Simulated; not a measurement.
# Sc11Os4: one candidate structure

Aim: relax Sc11Os4 from this start, structure listed in a database for this formula (Fm-3m, No. 225), and see where it ends.

Method: DFT PBE, scalar-relativistic, plane waves, PAW.

### Step 1. Starting point

Symmetry: Fm-3m, No. 225, cubic system. The conventional cell has a = 13.354 Å, b = 13.354 Å, c = 13.354 Å, α = 90.00°, β = 90.00°, γ = 90.00°. Sc (site symmetry 3m) has 3 Os at 2.74 Å and 6 Sc at 2.99 to 3.12 Å as nearest neighbours. Around Sc (site symmetry 4mm) lie 1 Os at 2.65 Å and 4 Sc at 2.99 Å. Sc (site symmetry 3m) is surrounded by 4 Os at 2.71 to 2.96 Å. Os (site symmetry mmm) has 8 Sc at 2.74 to 2.96 Å as nearest neighbours. Os (site symmetry m-3m) has 8 Sc at 2.71 Å as nearest neighbours. Os (site symmetry m-3m) has 6 Sc at 2.65 Å as nearest neighbours.

As a file:

```
Sc Os
1.0
     0.00000    6.67688    6.67688
     6.67688    0.00000    6.67688
     6.67688    6.67688    0.00000
Sc Os
22 8
Cartesian
  11.2796 11.2796 11.2796
  2.0742 4.6027 4.6027
  4.6027 4.6027 2.0742
  4.6027 2.0742 4.6027
  8.7511 8.7511 11.2796
  8.7511 11.2796 8.7511
  11.2796 8.7511 8.7511
  2.0742 2.0742 2.0742
  6.6769 2.6546 6.6769
  10.6992 6.6769 6.6769
  2.6546 6.6769 6.6769
  6.6769 6.6769 10.6992
  6.6769 6.6769 2.6546
  6.6769 10.6992 6.6769
  5.1142 5.1142 5.1142
  8.2396 5.1142 5.1142
  5.1142 8.2396 5.1142
  5.1142 5.1142 8.2396
  8.2396 5.1142 8.2396
  8.2396 8.2396 5.1142
  5.1142 8.2396 8.2396
  8.2396 8.2396 8.2396
  3.3384 3.3384 6.6769
  3.3384 3.3384 0.0000
  3.3384 6.6769 3.3384
  6.6769 3.3384 3.3384
  0.0000 3.3384 3.3384
  3.3384 0.0000 3.3384
  6.6769 6.6769 6.6769
  0.0000 0.0000 0.0000
```

(A quick probe on a coarse mesh, which set the mesh and smearing, is not shown.)

### Step 3. Full relaxation

File input.yaml:

```yaml
crystal:
  lattice:
    - [0.0, 6.6768824326, 6.6768824326]
    - [6.6768824326, 0.0, 6.6768824326]
    - [6.6768824326, 6.6768824326, 0.0]
  atoms:
    - { symbol: Sc, position: [0.8446723, 0.8446723, 0.8446723] }
    - { symbol: Sc, position: [0.53401689, 0.1553277, 0.1553277] }
    - { symbol: Sc, position: [0.1553277, 0.1553277, 0.53401689] }
    - { symbol: Sc, position: [0.1553277, 0.53401689, 0.1553277] }
    - { symbol: Sc, position: [0.8446723, 0.8446723, 0.46598311] }
    - { symbol: Sc, position: [0.8446723, 0.46598311, 0.8446723] }
    - { symbol: Sc, position: [0.46598311, 0.8446723, 0.8446723] }
    - { symbol: Sc, position: [0.1553277, 0.1553277, 0.1553277] }
    - { symbol: Sc, position: [0.19879091, 0.80120909, 0.19879091] }
    - { symbol: Sc, position: [0.19879091, 0.80120909, 0.80120909] }
    - { symbol: Sc, position: [0.80120909, 0.19879091, 0.19879091] }
    - { symbol: Sc, position: [0.80120909, 0.80120909, 0.19879091] }
    - { symbol: Sc, position: [0.19879091, 0.19879091, 0.80120909] }
    - { symbol: Sc, position: [0.80120909, 0.19879091, 0.80120909] }
    - { symbol: Sc, position: [0.38297848, 0.38297848, 0.38297848] }
    - { symbol: Sc, position: [0.14893545, 0.61702152, 0.61702152] }
    - { symbol: Sc, position: [0.61702152, 0.14893545, 0.61702152] }
    - { symbol: Sc, position: [0.61702152, 0.61702152, 0.14893545] }
    - { symbol: Sc, position: [0.38297848, 0.85106455, 0.38297848] }
    - { symbol: Sc, position: [0.38297848, 0.38297848, 0.85106455] }
    - { symbol: Sc, position: [0.85106455, 0.38297848, 0.38297848] }
    - { symbol: Sc, position: [0.61702152, 0.61702152, 0.61702152] }
    - { symbol: Os, position: [0.5, 0.5, 0.0] }
    - { symbol: Os, position: [0.0, 0.0, 0.5] }
    - { symbol: Os, position: [0.5, 0.0, 0.5] }
    - { symbol: Os, position: [0.0, 0.5, 0.5] }
    - { symbol: Os, position: [0.5, 0.0, 0.0] }
    - { symbol: Os, position: [0.0, 0.5, 0.0] }
    - { symbol: Os, position: [0.5, 0.5, 0.5] }
    - { symbol: Os, position: [0.0, 0.0, 0.0] }
basis:
  ecutwfc: 420
kpoints:
  mp_grid: { grid: [6, 6, 6] }
hamiltonian:
  xc: pbe
scf:
  occupations: { method: gaussian, width: 0.1 }
output:
  forces: true
  stress: true
  eigenvalues: true
relax:
  adjacent_minimum: "off"
  f_tol: 0.01
  max_steps: 80
  cell: { stress_tol: 0.05 }
```

The run is started by

```bash
$ dft run input.yaml --threads 4 --pin off --max-ram 10240MiB --backend cpu --events-out ev --progress --plain --runs-dir out
```

**Question.** What will these runs give?

**Answer**, as computed:

Formation energies count from the elements, computed with the same settings in runs not shown here.

| quantity | value |
| --- | --- |
| cell (conventional) | a = 13.377 Å, b = 13.377 Å, c = 13.377 Å, α = 90.00°, β = 90.00°, γ = 90.00° |
| space group | Fm-3m (No. 225) |
| volume | 19.95 Å³/atom |
| gap on the mesh | none (metal) |
| formation energy from the elements | -0.357 eV/atom |

In words: The space group stayed Fm-3m, and from the first guess the volume went from 19.84 to 19.95 Å³/atom. With -0.36 eV/atom it lies under the elements, which doesn't yet make it stable against other compounds of them. The runs treat Os without spin-orbit coupling.

Wall-clock times with 30 atoms in the input: PBE single point, 28 s; PBE cell relaxation, 4 min. They ran on 4 threads of Intel Xeon Platinum 8488C (Sapphire Rapids). The times give a sense of scale, and aren't a controlled comparison. The hosts were shared, so the times are rough. The program was a development build.
